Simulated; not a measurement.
# Hf3Cr: structure types compared, part 3 of 3

2 trial structures of Hf3Cr are relaxed, then compared.

DFT PBE, scalar-relativistic, plane waves, PAW. The steps go on from the part before.

### 9 The relaxation (candidate B)

File input.yaml:

```yaml
crystal:
  lattice:
    - [0.0, 3.4262879125, 3.4262879125]
    - [3.4262879125, 0.0, 3.4262879125]
    - [3.4262879125, 3.4262879125, 0.0]
  atoms:
    - { symbol: Hf, position: [0.5, 0.5, 0.5], spin: -0.31 }
    - { symbol: Hf, position: [0.25, 0.25, 0.25], spin: -0.13 }
    - { symbol: Hf, position: [0.75, 0.75, 0.75], spin: -0.13 }
    - { symbol: Cr, position: [0.0, 0.0, 0.0], spin: 2.83 }
basis:
  ecutwfc: 420
kpoints:
  mp_grid: { grid: [12, 12, 12] }
hamiltonian:
  xc: pbe
scf:
  occupations: { method: gaussian, width: 0.1 }
output:
  forces: true
  stress: true
  eigenvalues: true
  populations: true
magnetization:
  spin_polarized: true
relax:
  adjacent_minimum: "off"
  f_tol: 0.01
  max_steps: 80
  cell: { stress_tol: 0.05 }
```

Started as:

```sh
dft run input.yaml --threads 1 --pin off --max-ram 2560MiB --backend cpu --events-out ev --progress --plain --runs-dir out
```

The program printed:

```text
Warning: RAYON_NUM_THREADS=1 ignored (pool sized by the plan → 1); use --threads N
Engine: dft, aarch64-unknown-linux-gnu
Pseudopotentials: kind: paw
Pseudopotential: Hf, paw, valence charge 26, recommended cutoff 420 eV (normal), Hf.paw
Pseudopotential: Cr, paw, valence charge 14, recommended cutoff 420 eV (normal), Cr.paw
Functional definition: PBE
  parameter kappa = 0.804
  parameter beta = 0.06672455060314922
  exchange = pbe_x(kappa = kappa, mu = beta*pi^2/3)
  correlation = pbe_c(beta = beta)
Crystal: 4 atoms, lattice volume = 80.445 Å³
Basis set: ecut = 420 eV, 1591 PW (Γ), exchange–correlation on 72×72×72 points (8 copies of the dense FFT grid, shifted against one another)
Bands: 58, of which v1, the nominal top of the filled ones, is band 46 counted from 1 (45 counted from 0)
Symmetry: 48 space group operations
Space group: Fm-3m (ITA 225), of the structure as read, at distance tolerance 4.3e-5 Å
Magnetic group: BNS 225.116 (UNI 1618), of the structure as read, at distance tolerance 4.3e-5 Å
k-points: 72 of 1728
Non-local potential: Hf, projectors of the file, l = 0: 3, l = 1: 2, l = 2: 2, l = 3: 3
Non-local potential: Cr, projectors of the file, l = 0: 3, l = 1: 2, l = 2: 3, l = 3: 1
PAW form: soft (Blöchl's): semilocal exchange-correlation on the pseudo side does not see the compensation charge
PAW one-centre angular grid: Hf, 590 points (default); XC on 64 Gauss nodes
PAW one-centre angular grid: Cr, 590 points (default); XC on 64 Gauss nodes
Initial density: superposition of atomic densities (chi_scale 0.1, normalization cell)
Starting moments: Σ|m| = 3.4 μB on 4 of 4 sites
Initial wavefunctions: pseudopotential atomic-orbital guess
Functional: x = pbe(κ = 0.804, μ = 0.2195149727645171), c = pbe(β = 0.06672455060314922)
SCF iter   1: F=—  HF=-50541.368410 eV  |F-HF|=—  |Δ(HF+E_count)|=         —  Δρ=6.35e-2 (↑6.35e-2 ↓3.57e-2)  dr2=8.93e0  dr2_m=1.80e-1  M=1.964 μB ∫|m|=3.162 μB  β_m=0.30  ethr=3.10e-3  ⟨swp⟩=4.7  Hψ=24309  notcnv=0  defer=11
Mixer restart at iter 1: flushing history
preconditioner: auto → Kerker (q_TF=auto, 2.790 Å⁻¹)  [metal: Δε(μ)=0.004 eV  Ē_g=16.201 eV  σ=0.100 eV  W_gap=0.02  n_scr=26 (ndim 8)  ℏωp=36.6 eV  f_vac=0.000  D(μ)=6.31/eV (n_scr^D=64)]
spin=Collinear: Kerker preconditioning applied to the charge; magnetization (m = ρ↑ − ρ↓) channel mixes plain (no charge-response kernel on spin).
SCF iter   2: F=—  HF=-50540.979998 eV  |F-HF|=—  |Δ(HF+E_count)|=   3.88e-1  Δρ=2.86e-2 (↑2.86e-2 ↓2.16e-2)  dr2=2.58e0  dr2_m=2.30e-2  M=1.956 μB ∫|m|=3.256 μB  β_m=0.43  ethr=3.10e-3  ⟨swp⟩=2.9  Hψ=17080  notcnv=0  defer=674
SCF iter   3: F=—  HF=-50540.676245 eV  |F-HF|=—  |Δ(HF+E_count)|=   3.04e-1  Δρ=1.03e-2 (↑1.03e-2 ↓9.52e-3)  dr2=2.91e-1  dr2_m=8.01e-3  M=1.861 μB ∫|m|=3.393 μB  β_m=0.70  ethr=2.81e-3  ⟨swp⟩=2.3  Hψ=10367  notcnv=0  defer=698
SCF iter   4: F=—  HF=-50540.621987 eV  |F-HF|=—  |Δ(HF+E_count)|=         —  Δρ=6.27e-3 (↑6.27e-3 ↓2.65e-3)  dr2=4.70e-2  dr2_m=7.03e-3  M=1.564 μB ∫|m|=3.716 μB  β_m=0.70  ethr=3.16e-4  ⟨swp⟩=2.8  Hψ=16539  notcnv=0  defer=666
Mixer restart at iter 4: flushing history
SCF iter   5: F=—  HF=-50540.640844 eV  |F-HF|=—  |Δ(HF+E_count)|=   1.89e-2  Δρ=2.45e-3 (↑2.45e-3 ↓2.33e-3)  dr2=1.42e-2  dr2_m=2.74e-3  M=1.401 μB ∫|m|=3.767 μB  β_m=0.77  ethr=5.11e-5  ⟨swp⟩=2.0  Hψ=15604  notcnv=0  defer=666
SCF iter   6: F=—  HF=-50540.641472 eV  |F-HF|=—  |Δ(HF+E_count)|=   6.28e-4  Δρ=1.79e-3 (↑1.79e-3 ↓1.31e-3)  dr2=5.23e-3  dr2_m=1.07e-3  M=1.304 μB ∫|m|=3.859 μB  β_m=0.84  ethr=1.54e-5  ⟨swp⟩=2.0  Hψ=13836  notcnv=0  defer=658
SCF iter   7: F=—  HF=-50540.641846 eV  |F-HF|=—  |Δ(HF+E_count)|=   3.75e-4  Δρ=1.24e-3 (↑1.24e-3 ↓9.49e-4)  dr2=1.57e-3  dr2_m=4.63e-4  M=1.168 μB ∫|m|=3.961 μB  β_m=0.81  ethr=5.69e-6  ⟨swp⟩=2.1  Hψ=14623  notcnv=0  defer=658
SCF iter   8: F=—  HF=-50540.643081 eV  |F-HF|=—  |Δ(HF+E_count)|=   1.23e-3  Δρ=9.53e-4 (↑6.44e-4 ↓9.53e-4)  dr2=8.17e-4  dr2_m=3.45e-4  M=1.132 μB ∫|m|=4.023 μB  β_m=0.91  ethr=1.71e-6  ⟨swp⟩=2.1  Hψ=14676  notcnv=0  defer=651
SCF iter   9: F=—  HF=-50540.644415 eV  |F-HF|=—  |Δ(HF+E_count)|=   1.33e-3  Δρ=1.43e-3 (↑1.43e-3 ↓4.25e-4)  dr2=1.85e-3  dr2_m=3.94e-4  M=1.058 μB ∫|m|=4.139 μB  β_m=0.70  ethr=8.88e-7  ⟨swp⟩=2.0  Hψ=15102  notcnv=0  defer=654
SCF iter  10: F=—  HF=-50540.644570 eV  |F-HF|=—  |Δ(HF+E_count)|=   1.55e-4  Δρ=3.39e-4 (↑2.91e-4 ↓3.39e-4)  dr2=3.86e-5  dr2_m=6.73e-5  M=0.984 μB ∫|m|=4.191 μB  β_m=0.85  ethr=8.88e-7  ⟨swp⟩=2.0  Hψ=15626  notcnv=0  defer=654
SCF iter  11: F=—  HF=-50540.644836 eV  |F-HF|=—  |Δ(HF+E_count)|=   2.66e-4  Δρ=2.49e-4 (↑2.11e-4 ↓2.49e-4)  dr2=2.25e-5  dr2_m=3.70e-5  M=0.911 μB ∫|m|=4.247 μB  β_m=0.92  ethr=4.20e-8  ⟨swp⟩=2.5  Hψ=14949  notcnv=0  defer=655
SCF iter  12: F=—  HF=-50540.644876 eV  |F-HF|=—  |Δ(HF+E_count)|=   4.02e-5  Δρ=1.73e-4 (↑1.73e-4 ↓1.19e-4)  dr2=7.74e-5  dr2_m=1.61e-6  M=0.880 μB ∫|m|=4.272 μB  β_m=0.74  ethr=2.45e-8  ⟨swp⟩=2.8  Hψ=15813  notcnv=0  defer=655
SCF iter  13: F=—  HF=-50540.644874 eV  |F-HF|=—  |Δ(HF+E_count)|=   1.89e-6  Δρ=2.79e-5 (↑1.69e-5 ↓2.79e-5)  dr2=1.72e-6  dr2_m=1.50e-7  M=0.867 μB ∫|m|=4.279 μB  β_m=0.87  ethr=2.45e-8  ⟨swp⟩=2.0  Hψ=15141  notcnv=0  defer=655
SCF iter  14: F=—  HF=-50540.644877 eV  |F-HF|=—  |Δ(HF+E_count)|=   3.20e-6  Δρ=2.43e-5 (↑2.43e-5 ↓1.68e-5)  dr2=2.08e-6  dr2_m=5.38e-8  M=0.865 μB ∫|m|=4.280 μB  β_m=0.94  ethr=1.87e-9  ⟨swp⟩=2.0  Hψ=14946  notcnv=0  defer=655
SCF iter  15: F=—  HF=-50540.644877 eV  |F-HF|=—  |Δ(HF+E_count)|=   9.39e-8  Δρ=1.44e-5 (↑1.44e-5 ↓7.35e-6)  dr2=1.02e-7  dr2_m=7.28e-8  M=0.864 μB ∫|m|=4.280 μB  β_m=0.97  ethr=1.87e-9  ⟨swp⟩=2.0  Hψ=14617  notcnv=0  defer=655
SCF iter  16: F=—  HF=-50540.644877 eV  |F-HF|=—  |Δ(HF+E_count)|=   6.79e-8  Δρ=8.30e-6 (↑8.30e-6 ↓5.22e-6)  dr2=1.43e-8  dr2_m=3.23e-8  M=0.865 μB ∫|m|=4.279 μB  β_m=0.98  ethr=1.11e-10  ⟨swp⟩=2.0  Hψ=14929  notcnv=0  defer=655
SCF iter  17: F=—  HF=-50540.644877 eV  |F-HF|=—  |Δ(HF+E_count)|=   3.04e-9  Δρ=5.59e-6 (↑5.59e-6 ↓4.56e-6)  dr2=1.30e-7  dr2_m=3.97e-10  M=0.865 μB ∫|m|=4.279 μB  β_m=0.83  ethr=1.55e-11  ⟨swp⟩=2.0  Hψ=14030  notcnv=0  defer=655
SCF iter  18: F=-50540.644877 eV  HF=-50540.644877 eV  |F-HF|=8.87e-9  |Δ(HF+E_count)|=   7.44e-9  Δρ=1.77e-6 (↑1.77e-6 ↓1.10e-6)  dr2=8.73e-9  dr2_m=1.08e-10  M=0.865 μB ∫|m|=4.279 μB  ethr=1.55e-11  ⟨swp⟩=8.9  Hψ=39050  notcnv=0
SCF 1 converged in 18 iterations: F = -50540.644877 eV  dr2 = 8.73e-9
relax step   1: F+E_penalty+E_count = -50540.64487737 eV  Δ(F+E_penalty+E_count) = +0.000e0 eV  max|allowed force component| = 1.503e-17 eV/Å  Δτ_max = 0.0000 Å  P = -0.822 GPa  Ω = 80.445 Å³  (18 SCF iters, dr2 threshold 1.00e-7 eV, accepted)
[... 22 lines left out ...]
relax step   2: F+E_penalty+E_count = -50540.64646808 eV  Δ(F+E_penalty+E_count) = -1.591e-3 eV  max|allowed force component| = 5.435e-17 eV/Å  Δτ_max = 0.0000 Å  P = +0.602 GPa  Ω = 78.903 Å³  energy of the carried Pulay correction = +4.219e-4 eV  (12 SCF iters, dr2 threshold 4.00e-7 eV, accepted)
[... 18 lines left out ...]
relax step   3: F+E_penalty+E_count = -50540.64747064 eV  Δ(F+E_penalty+E_count) = -1.003e-3 eV  max|allowed force component| = 5.551e-17 eV/Å  Δτ_max = 0.0000 Å  P = -0.011 GPa  Ω = 79.548 Å³  energy of the carried Pulay correction = +2.445e-4 eV  (13 SCF iters, dr2 threshold 4.00e-7 eV, accepted)
[... 14 lines left out ...]
relax step   4: F+E_penalty+E_count = -50540.64724072 eV  Δ(F+E_penalty+E_count) = +2.299e-4 eV  max|allowed force component| = 5.782e-17 eV/Å  Δτ_max = 0.0000 Å  P = -0.012 GPa  Ω = 79.548 Å³  stress off target by 1.24e-2 GPa  SCF on the basis re-selected at this cell (its energy is not comparable with the rows above)  (9 SCF iters)
basis re-selected at this cell: Δ(F+E_penalty+E_count) = +2.299e-4 eV, ΔP = -0.002 GPa vs the last step (what re-selecting the basis moved, of the pressure what is left beyond the Pulay correction that the steps carried, after the strain that the cell walked since its last selection, with what the two solves' SCF thresholds leave and, on support functions, any second-order correction that the steps lacked; it is no measure of the basis error at this ecutwfc). This SCF's stress stands 1.24e-2 GPa from its target on what of the cell is left free (relax.cell.stress_tol is 5.00e-2 GPa) and its largest allowed force component is 5.78e-17 eV/Å (relax.f_tol is 1.00e-2 eV/Å): within both
SCF converged after 9 iterations
Magnetization: 0.9176 μB (46.4588 up, 45.5412 down)
Absolute magnetization: 4.0361 μB (∫|ρ↑−ρ↓|, with the PAW one-centre terms)
Spin contamination: 1.1793 ħ² per cell (⟨S²⟩ above its minimum at these occupations)
Per-site moments (μB) at R_I (Å): [(-0.5148339546073163, 1.2194225682442745), (-0.23270278907178688, 1.2194225682442748), (-0.23270278907178632, 1.2194225682442739), (2.273705168991354, 1.2194225682442739)]
Free energy (F): -50540.647241 eV
Harris-Foulkes:  -50540.647241 eV  (|F-HF|=0.00e0)
Internal energy: -50540.605672 eV  (E = F + TS)
E sigma→0 (E₀):  -50540.626456 eV
Entropy (-TS):   -0.041569 eV (-10.392 meV/atom)
Fermi energy:    19.288886 eV
--- Per-component energies (eV) ---
  E_band       = -50.510107
  E_kinetic    = 1617.473180
  E_local      = -16583.885966  (includes V_loc(G=0)·N_el)
  E_nonlocal   = -3652.676126
  E_hartree    = 7761.143388
  E_xc         = -1040.288424
  E_vxc        = -977.082960  (∫ρ·V_xc dr)
  E_paw        = -21980.123127  (= ΣΔE_a)
  E_vpaw       = 4023.374536  (= ΣTr[D̂ρ^β])
  E_aug_tail   = 0.000363  (compensation charges beyond the density's cutoff)
  E_ewald      = -16662.248959
  E_smearing   = -0.041569  (= −TS)
  E_closure    = 0.000000  (closes the sum)
  Σ components = -50540.647241   (vs F -50540.647241, Δ=0.00e0)
--- Forces (eV/Å), atoms counted from 1 ---
  atom   1  Hf     0.00000000    -0.00000000     0.00000000
  atom   2  Hf     0.00000000     0.00000000     0.00000000
  atom   3  Hf    -0.00000000    -0.00000000    -0.00000000
  atom   4  Cr     0.00000000    -0.00000000     0.00000000
  max |Σ_I F_I| component: 1.39e-17 eV/Å
--- Stress (GPa, compression-positive) ---
       -0.012438      -0.000000      -0.000000
       -0.000000      -0.012438      -0.000000
       -0.000000      -0.000000      -0.012438
  P = ⅓ Tr σ = -0.0124 GPa (-0.124 kbar)
--- Band table (eV; the first three rows and the last of 144) ---
  k-point 0 ↑: bands = ["-53.1433", "-42.1953", "-42.1535", "-41.9380", "-24.4732", "-24.4732", "-24.4732", "-10.9863", "-10.9863", "-10.9863", "-10.9262", "-10.9262", "-10.9262", "-10.4129", "-10.4129", "-10.4129", "7.8058", "7.8075", "7.8075", "7.8075", "7.8081", "7.8174", "7.8174", "7.8174", "7.8262", "7.8262", "7.8262", "7.8325", "7.8325", "7.8325", "7.9812", "7.9812", "7.9812", "7.9930", "7.9930", "7.9930", "8.0001", "12.2308", "16.4230", "16.4230", "17.7367", "17.7367", "17.7367", "18.2689", "18.2689", "18.2689", "20.2125", "20.2125", "20.2125", "20.2168", "20.2168", "24.4526", "24.4526", "24.4526", "24.5084", "24.5084", "25.2135", "25.2155"]
[... 3 lines left out ...]
--- Relaxed structure (3 steps of the walk, 3 accepted, 1 SCFs on fresh bases) ---
  F+E_penalty+E_count = -50540.64724072 eV   max|allowed force component| = 5.782e-17 eV/Å   (the final SCF, on the basis selected at the relaxed cell)
  cell:  # Å, volume = 79.5479 Å³
    - [4.299220152755655e-34, 3.413497929850845, 3.413497929850845]
    - [3.413497929850845, 1.0763973419491936e-33, 3.413497929850845]
    - [3.413497929850845, 3.413497929850845, 9.840437238529609e-34]
  atoms:
    - { symbol: Hf, position: [0.5, 0.5, 0.5] }
    - { symbol: Hf, position: [0.25, 0.25, 0.25] }
    - { symbol: Hf, position: [0.7500000000000001, 0.7500000000000001, 0.7500000000000001] }
    - { symbol: Cr, position: [-3.513149641775828e-36, 1.4345361037251297e-35, -6.001630638033708e-36] }
--- Löwdin populations: 4 sites ---
  site symbol       q [e]    m [muB]
     0     Hf     26.0794    -0.7948
     1     Hf     25.9427    -0.3603
     2     Hf     25.9427    -0.3603
     3     Cr     13.7113     2.4287
  spilling = 0.003520 (of n_electrons = 92.000000)
```

Wall time 4.8 min (1 thread of Arm Neoverse V2, shared host); peak memory 0.75 GiB.

Relaxation path:

```
step  E - E(step 1) (eV/cell)  largest force component (eV/Å)  pressure (GPa)  volume (Å³)
   1                   0.0000                          0.0000           -0.82        80.45
   2                  -0.0016                          0.0000            0.60        78.90
   3                  -0.0026                          0.0000           -0.01        79.55
   4                  -0.0024                          0.0000           -0.01        79.55
```

Step 1 is the start. Step 4 repeats the geometry before it on a plane-wave basis chosen anew for that cell, so its energy need not be comparable with the rows above.

Lengths and angles in the start's conventional setting:

|  | before | after | change |
| --- | --- | --- | --- |
| a (Å) | 6.853 | 6.827 | -0.4 % |
| b (Å) | 6.853 | 6.827 | -0.4 % |
| c (Å) | 6.853 | 6.827 | -0.4 % |
| volume (Å³/atom) | 20.11 | 19.89 | -1.1 % |
| shortest distance (Å) | 2.967 | 2.956 | -0.4 % |
| space group (0.01 Å) | Fm-3m | Fm-3m | same |

Forces and stress were held to the start's 48 operations: a distortion of lower symmetry was not tested.

Per atom:

| atom | moment in the atom's sphere (μB) | Löwdin electrons |
| --- | --- | --- |
| Hf1 | -0.51 | 26.08 |
| Hf2 | -0.23 | 25.94 |
| Hf3 | -0.23 | 25.94 |
| Cr4 | 2.27 | 13.71 |

The Löwdin counts miss 0.32 of the 92 electrons, which the atomic orbitals do not span, so they are no charges.

### 10 A run with other settings

File input.yaml:

```yaml
crystal:
  lattice:
    - [0.0, 3.4134979299, 3.4134979299]
    - [3.4134979299, 0.0, 3.4134979299]
    - [3.4134979299, 3.4134979299, 0.0]
  atoms:
    - { symbol: Hf, position: [0.5, 0.5, 0.5], spin: -0.31 }
    - { symbol: Hf, position: [0.25, 0.25, 0.25], spin: -0.13 }
    - { symbol: Hf, position: [0.75, 0.75, 0.75], spin: -0.13 }
    - { symbol: Cr, position: [0.0, 0.0, 0.0], spin: 2.83 }
basis:
  ecutwfc: 420
kpoints:
  mp_grid: { grid: [12, 12, 12] }
hamiltonian:
  xc: pbe
scf:
  occupations: { method: fixed }
  max_iter: 50
output:
  forces: true
  eigenvalues: true
  stress: true
magnetization:
  spin_polarized: true
```

Started as:

```sh
dft run input.yaml --threads 1 --pin off --max-ram 2560MiB --backend cpu --events-out ev --progress --plain --runs-dir out
```

The program printed:

```text
Error: inconsistent input (scf.occupations.method, magnetization): a σ = 0 step fill (method: fixed, or a smearing width below the step floor) with no hard lock on the total moment puts the same N_el/2 bands in each spin channel, which gives a total moment of zero, but the starting moments sum to +2.2600 μB; make the starting moments (crystal.atoms[].spin / magnetization.per_species / magnetization.initial_magnetization) sum to zero, or set magnetization.spin_locking.lock_magnetization: hard with an even integer magnetization.initial_magnetization, or use a smearing method with a finite width, such as fermi_dirac
```

Run time: 0.06 s. Hardware: 1 thread of Arm Neoverse V2, shared host; peak memory 0.074 GiB.

### 11 Why it ended so

The run ended at the input check. Its message: «inconsistent input (scf.occupations.method, magnetization): a σ = 0 step fill (method: fixed, or a smearing width below the step floor) with no hard lock on the total moment puts the same N_el/2 bands in each spin channel ...»

The suspect setting: scf.occupations.method is fixed. A step filling can't move electrons between bands or spin channels.

What to do: set scf.occupations.method to gaussian.

### 12 What came out

What follows sums up all 3 parts.

Formation energies count from the elements, computed with the same settings in runs not shown here.

| candidate | start | space group at the end | atoms | volume (Å³/atom) | energy above the lowest (meV/atom) | gap on the mesh (eV) | formation energy (eV/atom) | largest moment (μB) |
| --- | --- | --- | --- | --- | --- | --- | --- | --- |
| B | BiF3 (D0_3) type (Fm-3m, No. 225) | Fm-3m | 4 | 19.89 | 0.0 | 0.00 | +0.302 | 2.27 |
| A | ReO3 type (Pm-3m, No. 221) | Pm-3m | 4 | 29.05 | 931.7 | 0.00 | +1.233 | 0.00 |

In words: B (Fm-3m) is lowest, 932 meV/atom under A. Other structures, not tried here, may lie lower. The lowest formation energy here, +0.30 eV/atom, is positive, so the elements lie lower than the structures tried; another structure of the compound can lie lower. Spin-orbit coupling is left out for Hf. Some metallic runs here have no spin polarisation while others do, so their energies compare only roughly.
